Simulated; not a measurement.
# Zn2Pd: the cost of one run

Method: DFT PBE, scalar-relativistic, plane waves, PAW, unless a step names another level.

**1. Starting point**

It takes space group P-3m1 (No. 164, trigonal). Conventional cell: a = 4.251 Å, b = 4.251 Å, c = 2.777 Å, α = 90.00°, β = 90.00°, γ = 120.00°. Zn (site symmetry 3m) has 5 Zn at 2.52 to 2.78 Å and 3 Pd at 2.69 Å as nearest neighbours. Pd (site symmetry -3m) has 12 Zn at 2.69 to 2.97 Å and 2 Pd at 2.78 Å as nearest neighbours.

Structure file:

```
CELL_PARAMETERS angstrom
4.25055 0.00000 0.00000
-2.12528 3.68109 0.00000
0.00000 0.00000 2.77714
ATOMIC_POSITIONS crystal
Zn 0.66667 0.33333 0.89938
Zn 0.33333 0.66667 0.10062
Pd 0.00000 0.00000 0.50000
```

The cell was relaxed beforehand at this level, from a generated guess; it is a trial structure. At a tolerance of 0.05 Å it has space group P-3m1 (No. 164); it has 14.48 Å³/atom, an uncorrected energy of -0.36 eV/atom over the elements.

**2. Electronic structure at the relaxed geometry**

input.yaml

```yaml
crystal:
  lattice:
    - [4.2505528234, 0.0, 0.0]
    - [-2.1252764117, 3.6810867252, 0.0]
    - [0.0, 0.0, 2.777135987]
  atoms:
    - { symbol: Zn, position: [0.6666666667, 0.3333333333, 0.8993816608] }
    - { symbol: Zn, position: [0.3333333333, 0.6666666667, 0.1006183392] }
    - { symbol: Pd, position: [0.0, 0.0, 0.5] }
basis:
  ecutwfc: 420
kpoints:
  mp_grid: { grid: [12, 12, 16] }
  band_path:
    path:
      - [[0.0, 0.0, 0.0], [0.5, 0.0, 0.0], [0.33333333, 0.33333333, 0.0], [0.0, 0.0, 0.0], [0.0, 0.0, 0.5], [0.5, 0.0, 0.5], [0.33333333, 0.33333333, 0.5], [0.0, 0.0, 0.5]]
      - [[0.5, 0.0, 0.5], [0.5, 0.0, 0.0]]
      - [[0.33333333, 0.33333333, 0.5], [0.33333333, 0.33333333, 0.0]]
    npoints: 14
hamiltonian:
  xc: pbe
scf:
  occupations: { method: gaussian, width: 0.1 }
  n_extra_bands: 7
output:
  forces: true
  stress: true
  eigenvalues: true
  populations: true
  dos: { projected: true, de: 0.02, nscf_kmesh: { grid: [15, 15, 20] } }
  bader: true
  write_density: true
  write_potential: true
  elf: true
  volumetric_format: npy
```

Started as:

```
$ dft run input.yaml --threads 1 --pin off --max-ram 2560MiB --backend cpu --events-out ev --progress --plain --runs-dir out
```

Q: Estimate wall time and peak memory on 1 thread of Arm Neoverse V2, shared host.

About 53 s, with a peak of 0.59 GiB.
